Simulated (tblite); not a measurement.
**C2H3NSe (SMILES [SeH]C1=NC1): GFN1-xTB**

What is the electronic atomisation energy of C2H3NSe at GFN1-xTB? 

Program for the calculation: tblite 0.8.0.

18 further runs of the same task are left out: 18 set aside as unsound or not needed.

### Step 1. The structure to begin with

The species is C2H3NSe (7 atoms), meant as a singlet with charge 0. SMILES: `[SeH]C1=NC1`. The shape was relaxed beforehand at GFN1-xTB. This is one conformer, not always the lowest.

Bond lengths: Se1–C2 1.828 Å, C2–N3 1.259 Å, C2–C4 1.452 Å, N3–C4 1.493 Å, Se1–H5 1.449 Å, C4–H6 1.086 Å, C4–H7 1.086 Å. Some angles: Se1–C2–N3 144.0°, Se1–C2–C4 149.6°, N3–C2–C4 66.4°, C2–N3–C4 63.0°, C2–C4–N3 50.6°, C2–Se1–H5 95.1°, C2–C4–H6 120.5°, C2–C4–H7 120.5°, N3–C4–H6 116.5°, N3–C4–H7 116.5°.

### Step 2. Vibrational wavenumbers at GFN1-xTB

Contents of input.xyz:

```xyz
7

Se    -1.457177    -0.475531    -1.506106
C     -0.054302    -0.488682    -0.333800
N      0.918770    -1.170636     0.083437
C      0.715951     0.172486     0.703891
H     -1.928450     0.841108    -1.126694
H      0.362737     0.182853     1.730989
H      1.442471     0.938402     0.448282
```

Contents of calc.py:

```python
import json
import numpy as np
from tblite.interface import Calculator
from tblite.interface import symbols_to_numbers
from ase.data import atomic_masses

symbols = list(map(str, np.loadtxt("input.xyz", skiprows=2, usecols=0, dtype=str, ndmin=1)))
numbers = np.array(symbols_to_numbers(symbols))
positions = np.loadtxt("input.xyz", skiprows=2, usecols=(1, 2, 3), ndmin=2) / 0.5291772

calc = Calculator("GFN1-xTB", numbers, positions, charge=0, uhf=0)
calc.set("verbosity", 0)
calc.set("accuracy", 0.01)
res = calc.singlepoint()
h = 0.005  # bohr
n = positions.size
H, D = np.zeros((n, n)), np.zeros((n, 3))
for a in range(n):
    g, d = [], []
    for sign in (1, -1):
        x = positions.ravel().copy()
        x[a] += sign * h
        calc.update(x.reshape(-1, 3))
        y = calc.singlepoint()
        g.append(y.get('gradient').ravel())
        d.append(y.get('dipole'))
    H[a], D[a] = (g[0] - g[1]) / (2 * h), (d[0] - d[1]) / (2 * h)
mass = np.repeat(atomic_masses[numbers], 3)
H = (H + H.T) / 2 / np.sqrt(np.outer(mass, mass))
# project out translations and rotations
com = positions - atomic_masses[numbers] @ positions / atomic_masses[numbers].sum()
T = [np.tile(v, len(numbers)) for v in np.eye(3)] + [np.cross(com, v).ravel() for v in np.eye(3)]
U, sv, _ = np.linalg.svd((np.array(T) * np.sqrt(mass)).T)
Q = U[:, (sv > 1e-3 * sv.max()).sum():]
w, V = np.linalg.eigh(Q.T @ H @ Q)
freq = np.sign(w) * np.sqrt(np.abs(w)) * 5140.487
inten = (((Q @ V).T / np.sqrt(mass)) @ D) ** 2
inten = inten.sum(axis=1) * 974.88
print(f"E = {res.get('energy'):.8f} Eh, max gradient {np.abs(res.get('gradient')).max():.2e} Eh/bohr")
print("mode   frequency/cm^-1   IR/(km/mol)")
for i, (v, s) in enumerate(zip(freq, inten), 1):
    print(f"{i:4d} {v:14.2f} {s:14.3f}")
zpe = freq[freq > 0].sum() / 2 / 219474.63
print(f"imaginary modes: {(freq < -10).sum()}, zero-point energy {zpe:.6f} Eh = {zpe * 2625.4996:.4f} kJ/mol")
out = {k: np.asarray(res.get(k)).tolist() for k in ("energy", "gradient", "charges", "dipole", "orbital-energies", "orbital-occupations")}
out.update(symbols=symbols, positions=(positions * 0.529177210903).tolist(), frequencies=freq.tolist(), intensities=inten.tolist(), zpe=zpe)
json.dump(out, open("results.json", "w"))
```

The run is started by

```sh
$ python calc.py
```

What it wrote:

```text
E = -12.30292065 Eh, max gradient 2.25e-05 Eh/bohr
mode   frequency/cm^-1   IR/(km/mol)
   1         250.20          1.576
   2         254.96          6.422
   3         311.90          1.604
   4         457.19          1.568
   5         810.86          9.997
   6         921.69         16.080
   7         946.09         34.966
   8         956.97          0.897
   9        1054.81          6.221
  10        1260.60         12.364
  11        1432.00          3.804
  12        1786.19        127.273
  13        2360.73        222.080
  14        3059.53         16.397
  15        3089.36         22.974
imaginary modes: 0, zero-point energy 0.043178 Eh = 113.3646 kJ/mol
```

Wall time 2 s (1 thread of Intel Xeon at 2.50GHz (Skylake/Cascade Lake), shared host).

### Step 3. The C atom: a single-point energy at GFN1-xTB

Contents of run.py:

```python
import json
import numpy as np
from ase import Atoms
from ase.units import Bohr
from tblite.ase import TBLite
from ase.units import kJ, mol as mol_
from ase.units import Debye

system = Atoms(["C"], positions=Bohr * np.array([
    [0.000000, 0.000000, 0.000000],
]))
start = system.get_positions()

system.calc = TBLite(
    method="GFN1-xTB",
    multiplicity=3,
    accuracy=0.1,
    spin_polarization=1.0,
)
print(f"Potential energy: {system.get_potential_energy() / (kJ / mol_):.6f} kJ/mol")
print(f"Dipole: {np.linalg.norm(system.get_dipole_moment()) / Debye:.4f} D")
for a, q in zip(system, system.get_charges()):
    print(f"{a.symbol}{a.index + 1} {q:+.4f}")
json.dump(dict(energy=system.get_potential_energy(), forces=system.get_forces().tolist(), dipole=system.get_dipole_moment().tolist(), charges=system.get_charges().tolist(),
               symbols=system.get_chemical_symbols(), start=start.tolist(), final=system.positions.tolist()), open("results.json", "w"))
```

Run the same way, it converges to -1.78467 Eh (log not shown).

### Step 4. The H atom: the energy at GFN1-xTB

Contents of calc.py:

```python
# GFN1-xTB single point
import json
import numpy as np
from tblite.interface import Calculator

symbols = ["H"]
numbers = np.array([1])
positions = np.array([  # bohr
    [0.000000, 0.000000, 0.000000],
])

calc = Calculator("GFN1-xTB", numbers, positions, charge=0, uhf=1)
calc.set("verbosity", 0)
calc.set("accuracy", 0.1)
calc.add("spin-polarization", 1.0)
sp = calc.singlepoint()

print(f"Energy: {sp.get('energy') * 27.211386:.8f} eV")
eps = np.atleast_2d(sp.get("orbital-energies")) * 27.211386
occ = np.atleast_2d(sp.get("orbital-occupations"))
filled = occ.sum(axis=0) if eps.shape[0] == 1 else occ[0]
homo = np.nonzero(filled > 0.5)[0].max()
print(f"HOMO {eps[0, homo]:.4f} eV")
if homo + 1 < eps.shape[1]:
    print(f"LUMO {eps[0, homo + 1]:.4f} eV, gap {eps[0, homo + 1] - eps[0, homo]:.4f} eV")
mu = sp.get("dipole") * 2.541746
print(f"Dipole moment: {np.linalg.norm(mu):.4f} D, components " + " ".join(f"{c:.4f}" for c in mu))
q = sp.get("charges")
print("Charges:", " ".join(f"{s}{i + 1}={c:+.4f}" for i, (s, c) in enumerate(zip(symbols, q))))
out = {k: np.asarray(sp.get(k)).tolist() for k in ("energy", "gradient", "charges", "dipole", "orbital-energies", "orbital-occupations")}
out.update(symbols=symbols, positions=(positions * 0.529177210903).tolist())
json.dump(out, open("results.json", "w"))
```

Run the same way, it converges to -0.43724 Eh (log not shown).

### Step 5. The N atom: a single-point energy at GFN1-xTB

Contents of job.py:

```python
import json
import numpy as np
from ase import Atom, Atoms
from tblite.ase import TBLite
from ase.units import kcal, mol as mol_
from ase.units import Debye

atoms = Atoms([
    Atom("N", (0.000000, 0.000000, 0.000000)),
])
start = atoms.get_positions()

atoms.calc = TBLite(
    method="GFN1-xTB",
    charge=0,
    multiplicity=4,
    accuracy=0.1,
    spin_polarization=1.0,
)
print(f"Potential energy: {atoms.get_potential_energy() / (kcal / mol_):.6f} kcal/mol")
print(f"Dipole: {np.linalg.norm(atoms.get_dipole_moment()) / Debye:.4f} D")
print("Charges:", np.round(atoms.get_charges(), 4))
json.dump(dict(energy=atoms.get_potential_energy(), forces=atoms.get_forces().tolist(), dipole=atoms.get_dipole_moment().tolist(), charges=atoms.get_charges().tolist(),
               symbols=atoms.get_chemical_symbols(), start=start.tolist(), final=atoms.positions.tolist()), open("results.json", "w"))
```

Run the same way, it converges to -3.00978 Eh (log not shown).

### Step 6. The Se atom: a single-point energy at GFN1-xTB

Contents of calc.py:

```python
# GFN1-xTB single point
import json
import numpy as np
from tblite.interface import Calculator

symbols = ["Se"]
numbers = np.array([34])
positions = np.array([  # bohr
    [0.000000, 0.000000, 0.000000],
])

calc = Calculator("GFN1-xTB", numbers, positions, charge=0, uhf=2)
calc.set("accuracy", 0.1)
calc.add("spin-polarization", 1.0)
sp = calc.singlepoint()

print(f"total energy: {sp.get('energy') * 27.211386:.8f} eV")
eps = np.atleast_2d(sp.get("orbital-energies")) * 27.211386
occ = np.atleast_2d(sp.get("orbital-occupations"))
filled = occ.sum(axis=0) if eps.shape[0] == 1 else occ[0]
homo = np.nonzero(filled > 0.5)[0].max()
print("  MO   occupation   energy/eV")
for i in range(max(0, homo - 4), min(eps.shape[1], homo + 5)):
    print(f"{i + 1:4d} {filled[i]:10.4f} {eps[0, i]:12.4f}")
mu = sp.get("dipole") * 2.541746
print(f"|mu|: {np.linalg.norm(mu):.4f} D, components " + " ".join(f"{c:.4f}" for c in mu))
q = sp.get("charges")
print("Charges:", " ".join(f"{s}{i + 1}={c:+.4f}" for i, (s, c) in enumerate(zip(symbols, q))))
out = {k: np.asarray(sp.get(k)).tolist() for k in ("energy", "gradient", "charges", "dipole", "orbital-energies", "orbital-occupations")}
out.update(symbols=symbols, positions=(positions * 0.529177210903).tolist())
json.dump(out, open("results.json", "w"))
```

Run the same way, it converges to -3.24815 Eh (log not shown).

### Step 7. Summary of results

Level: GFN1-xTB.

```
                                      quantity         value
                        molecule: total energy  -12.30292 Eh
                       molecule: dipole moment        3.77 D
                         molecule: HOMO energy     -11.03 eV
                         molecule: LUMO energy      -6.99 eV
                       molecule: HOMO–LUMO gap       4.04 eV
            molecule: largest force on an atom    0.001 eV/Å
          molecule: lowest harmonic wavenumber      250 cm⁻¹
         molecule: highest harmonic wavenumber     3089 cm⁻¹
                   molecule: zero-point energy  113.4 kJ/mol
                          C atom: total energy   -1.78467 Eh
                         C atom: dipole moment        0.00 D
              C atom: largest force on an atom    0.000 eV/Å
                          H atom: total energy   -0.43724 Eh
                         H atom: dipole moment        0.00 D
 H atom: HOMO energy (as the program lists it)     -12.87 eV
              H atom: largest force on an atom    0.000 eV/Å
                          N atom: total energy   -3.00978 Eh
                         N atom: dipole moment        0.00 D
              N atom: largest force on an atom    0.000 eV/Å
                         Se atom: total energy   -3.24815 Eh
                        Se atom: dipole moment        0.00 D
Se atom: HOMO energy (as the program lists it)     -11.14 eV
Se atom: LUMO energy (as the program lists it)      -1.48 eV
             Se atom: largest force on an atom    0.000 eV/Å
                 electronic atomisation energy     31.672 eV
```

**Reading.** Taking the molecule apart into free atoms costs 31.67 eV (3056 kJ/mol), before zero-point energy and without spin-orbit coupling. Tight-binding and semi-empirical models aren't fitted to free atoms, so this value can be far from the true one. All 15 modes (molecule) are real, so the shape is a minimum at this level.
